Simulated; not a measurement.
**AlFH₄O₂ (built from SMILES [H][H].[OH][Al]([OH])[F]): a barrier at many levels of theory**

How high is the barrier of this step (Al1–H6 formed, F2–H5 formed, Al1–F2 loosened, H5–H6 broken), and how far do cheaper methods land from CCSD(T)?

The runs use an electronic-structure code, Gaussian basis; single points in def2-TZVPP on PBE0-D4/def2-TZVP structures.

Levels: SPW92, PBE-D4, BLYP-D4, r2SCAN-D4, B97M-V, PBE0-D4, B3LYP-D4, r2SCAN0-D4, BHLYP-D4, CAM-B3LYP-D4, wB97X-V, wB97M-V, B2PLYP, PBE-QIDH, RPA on PBE, Hartree-Fock, MP2, CCSD, CCSD(T). The reference is CCSD(T) at the basis limit, from triple and quadruple zeta. Zero-point energies come from PBE0-D4 vibrations.

Correlated methods freeze the cores. B3LYP uses VWN-RPA correlation. B2PLYP carries no dispersion term here.

22 further runs of the same task are left out: 22 set aside as unsound or not needed.

### Step 1. Start, saddle and end, as given

Charge 0, multiplicity 1. The folders r, ts and p hold the start, the saddle and the end; their coordinates stand in the first inputs.

| pair | r (Å) | ts (Å) | p (Å) |
| --- | --- | --- | --- |
| Al1–H6 | 2.274 | 1.672 | 1.586 |
| F2–H5 | 2.431 | 1.041 | 0.933 |
| Al1–F2 | 1.643 | 1.931 | 2.122 |
| H5–H6 | 0.754 | 1.263 | 2.235 |

### Step 2. wB97M-V/def2-TZVPP

Input file r/in.yaml:

```yaml
crystal:
  periodic: [false, false, false]
  atoms:
    - {symbol: Al, position_ang: [-0.193417, 0.533675, -0.134426]}
    - {symbol: F, position_ang: [0.648443, 1.764807, -0.824598]}
    - {symbol: O, position_ang: [-1.071831, -0.467328, -1.170051]}
    - {symbol: O, position_ang: [-0.281633, 0.521425, 1.550111]}
    - {symbol: H, position_ang: [1.895155, -0.285567, -0.435447]}
    - {symbol: H, position_ang: [1.566904, -0.905627, -0.158805]}
    - {symbol: H, position_ang: [-1.716464, -1.113652, -0.892949]}
    - {symbol: H, position_ang: [-0.847157, -0.047732, 2.066165]}
basis:
  gaussian: {orbitals: def2-TZVPP}
hamiltonian: {xc: {name: wB97M-V}}
```

Input file ts/in.yaml:

```yaml
crystal:
  periodic: [false, false, false]
  atoms:
    - {symbol: Al, position_ang: [0.060043, -0.134305, 0.029788]}
    - {symbol: F, position_ang: [1.030696, 1.326204, -0.778396]}
    - {symbol: O, position_ang: [-1.053428, -0.709121, -1.101635]}
    - {symbol: O, position_ang: [-0.244463, 0.260523, 1.642694]}
    - {symbol: H, position_ang: [1.667994, 0.510025, -0.672393]}
    - {symbol: H, position_ang: [1.620128, -0.674043, -0.235002]}
    - {symbol: H, position_ang: [-1.985847, -0.848560, -0.958514]}
    - {symbol: H, position_ang: [-1.095123, 0.269276, 2.073457]}
basis:
  gaussian: {orbitals: def2-TZVPP}
hamiltonian: {xc: {name: wB97M-V}}
```

Input file p/in.yaml:

```yaml
crystal:
  periodic: [false, false, false]
  atoms:
    - {symbol: Al, position_ang: [0.117965, -0.419010, 0.113580]}
    - {symbol: F, position_ang: [0.922703, 1.344984, -0.748755]}
    - {symbol: O, position_ang: [-1.049641, -0.820775, -1.052355]}
    - {symbol: O, position_ang: [-0.248831, 0.145309, 1.672799]}
    - {symbol: H, position_ang: [1.792119, 1.040723, -0.894392]}
    - {symbol: H, position_ang: [1.565686, -1.033603, -0.093397]}
    - {symbol: H, position_ang: [-1.987016, -0.659099, -0.982281]}
    - {symbol: H, position_ang: [-1.112987, 0.401472, 1.984799]}
basis:
  gaussian: {orbitals: def2-TZVPP}
hamiltonian: {xc: {name: wB97M-V}}
```

No record of the launch command was kept for these runs.

The runs that follow: CCSD(T)/def2-TZVPP; MP2/def2-QZVPP; Vibrations of the start structure; Vibrations of the end structure.

What does the calculation give? Wanted: barrier, CCSD(T)/CBS; reverse barrier, CCSD(T)/CBS; step energy, CCSD(T)/CBS; barrier with zero-point energy; step energy with zero-point energy; imaginary mode at the saddle; largest T1 diagnostic.

As calculated:

| quantity | value |
| --- | --- |
| barrier, CCSD(T)/CBS | 35.9 kcal/mol |
| reverse barrier, CCSD(T)/CBS | 3.9 kcal/mol |
| step energy, CCSD(T)/CBS | +32.0 kcal/mol |
| barrier with zero-point energy | 36.4 kcal/mol |
| step energy with zero-point energy | +33.6 kcal/mol |
| imaginary mode at the saddle | 459i cm⁻¹ |
| largest T1 diagnostic | 0.012 |

The functionals run from BHLYP-D4, off by +0.6 kcal/mol, to SPW92, off by -11.9 kcal/mol, against CCSD(T)/CBS. By rung, the mean size of the error is: LDA 11.9, GGA 4.3, meta-GGA 3.6, hybrid 2.2, range-separated hybrid 2.1, double hybrid 1.4 kcal/mol. PBE-D4 gives a barrier 6.1 kcal/mol too low, outside chemical accuracy (1 kcal/mol). Every functional without exact exchange puts the forward barrier too low. The barrier rises with the share of exact exchange, from BLYP-D4 through B3LYP-D4 to BHLYP-D4 (-2.4, -1.5, +0.6 kcal/mol). Hartree-Fock, with no correlation, is off by +5.8 kcal/mol. Zero-point motion raises the barrier by 0.6 kcal/mol. The start structure keeps an imaginary mode: no true minimum.

Time and hardware: 136 of the runs behind this (inputs of 2 to 8 atoms) needed 0.15 s to 3 min of wall time each (median 3.2 s), on 2 threads (processor not recorded). Of these: CCSD(T)/def2-QZVPP (2 runs, 2 atoms), 0.3 to 0.9 s each; PBE0-D4/def2-TZVPP (7 runs, 2 to 8 atoms), 0.2 to 3.8 s each; CAM-B3LYP-D4/def2-TZVPP (7 runs, 2 to 8 atoms), 0.2 to 6 s each; wB97M-V/def2-TZVPP (7 runs, 2 to 8 atoms), 0.3 to 12 s each; MP2/def2-QZVPP (5 runs, 6 to 8 atoms), 7 to 17 s each; PBE0-D4/def2-TZVP (2 runs, 8 atoms), 70 to 75 s each. Each time covers all that its run computed. The program was a development build.
